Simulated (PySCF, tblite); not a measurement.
# C₅H₆ClNO: geometry, infrared bands and NMR shifts

What infrared bands and NMR shifts should C₅H₆ClNO (`N#C[C@@H]1COC[C@H]1Cl`) show?

Computed with tblite 0.8.0 and PySCF 2.14.0, with density-fitted response routines of our own, on a single molecule in the gas phase. Atoms are numbered from 0 throughout.

## 1. The molecule as given

14 atoms, charge 0, multiplicity 1; geometry from: force field or distance geometry start.

Bonds of the start (Å): N0–C1 1.15, C1–C2 1.48, C2–C3 1.51, C3–O4 1.42, O4–C5 1.39, C5–C6 1.52, C6–Cl7 1.77, C6–C2 1.49, C2–H8 1.11, C3–H9 1.11, C3–H10 1.10, C5–H11 1.12, C5–H12 1.10, C6–H13 1.10.

## 2. Geometry optimisation with GFN2-xTB

The job: settings as JSON, then the geometry in Å.

```
{"job": {"kind": "relax", "xc": "GFN2-xTB", "basis": "xTB"}, "charge": 0, "multiplicity": 1}
N     -1.605400     2.516300     0.856300
C     -1.076500     1.693600     0.249000
C     -0.374100     0.623300    -0.499400
C     -1.065000    -0.712300    -0.318700
O     -0.463900    -1.144800     0.892100
C      0.881400    -1.013800     0.577300
C      0.988200     0.411100     0.059400
Cl     2.302900     0.570400    -1.111400
H     -0.388000     0.943100    -1.557300
H     -2.160500    -0.598300    -0.221100
H     -0.803100    -1.459000    -1.086800
H      1.082800    -1.768000    -0.222500
H      1.467000    -1.184500     1.489300
H      1.213400     1.122300     0.871500
```

The run is started by

```sh
$ OMP_NUM_THREADS=1 python probes_run.py task.json out
```

This one command runs all jobs of the session in turn.

**Question.** This job is followed by: GFN2-xTB harmonic vibrations, gas phase; GIAO PBE0/pcSseg-1 NMR shielding, non-relativistic, gas phase. What will the session give for the following? strongest single infrared mode (GFN2-xTB); zero-point energy (GFN2-xTB); 13C shifts against TMS (PBE0/pcSseg-1); 1H shifts against TMS (PBE0/pcSseg-1); 15N shifts against NH3 (PBE0/pcSseg-1); 17O shifts against H2O (PBE0/pcSseg-1); 35Cl shifts against HCl (PBE0/pcSseg-1); surface potential, least and greatest.

The runs gave:

| quantity | value |
| --- | --- |
| strongest single infrared mode (GFN2-xTB) | 2411 cm⁻¹, 197 km/mol |
| zero-point energy (GFN2-xTB) | 64.6 kcal/mol |
| 13C shifts against TMS (PBE0/pcSseg-1) | 125.7, 82.2, 76.4, 66.0, 42.1 ppm |
| 1H shifts against TMS (PBE0/pcSseg-1) | 4.83, 4.48, 4.43, 4.11, 3.70, 2.82 ppm |
| 15N shifts against NH3 (PBE0/pcSseg-1) | 302.1 ppm |
| 17O shifts against H2O (PBE0/pcSseg-1) | 79.3 ppm |
| 35Cl shifts against HCl (PBE0/pcSseg-1) | 179 ppm |
| surface potential, least and greatest | -1.65 V and 1.47 V |

**Reading.** The optimisation took 26 steps and gained 0.315 eV; among the close pairs (by a distance rule), C2–C6 changed most, from 1.488 to 1.545 Å. No mode is imaginary among the 36: a minimum at this level. The strongest single mode, at 2411 cm⁻¹, moves mainly C1 and N0. GFN2-xTB is a fitted tight-binding method: band positions and strengths are rough. Its intensities can rank the bands wrongly. The most deshielded carbon is C1 (nitrile carbon), at 125.7 ppm: typical of a nitrile. At PBE0/pcSseg-1: Shielding is most anisotropic at N0 (span 488 ppm, paramagnetic term -374 ppm).

Wall times with 14 atoms in the input: PBE0/pcSseg-1 NMR shielding in PySCF, 29 s, on one thread of Arm Neoverse V1. Each time covers all that its run computed. The hosts were shared, so the times are rough.
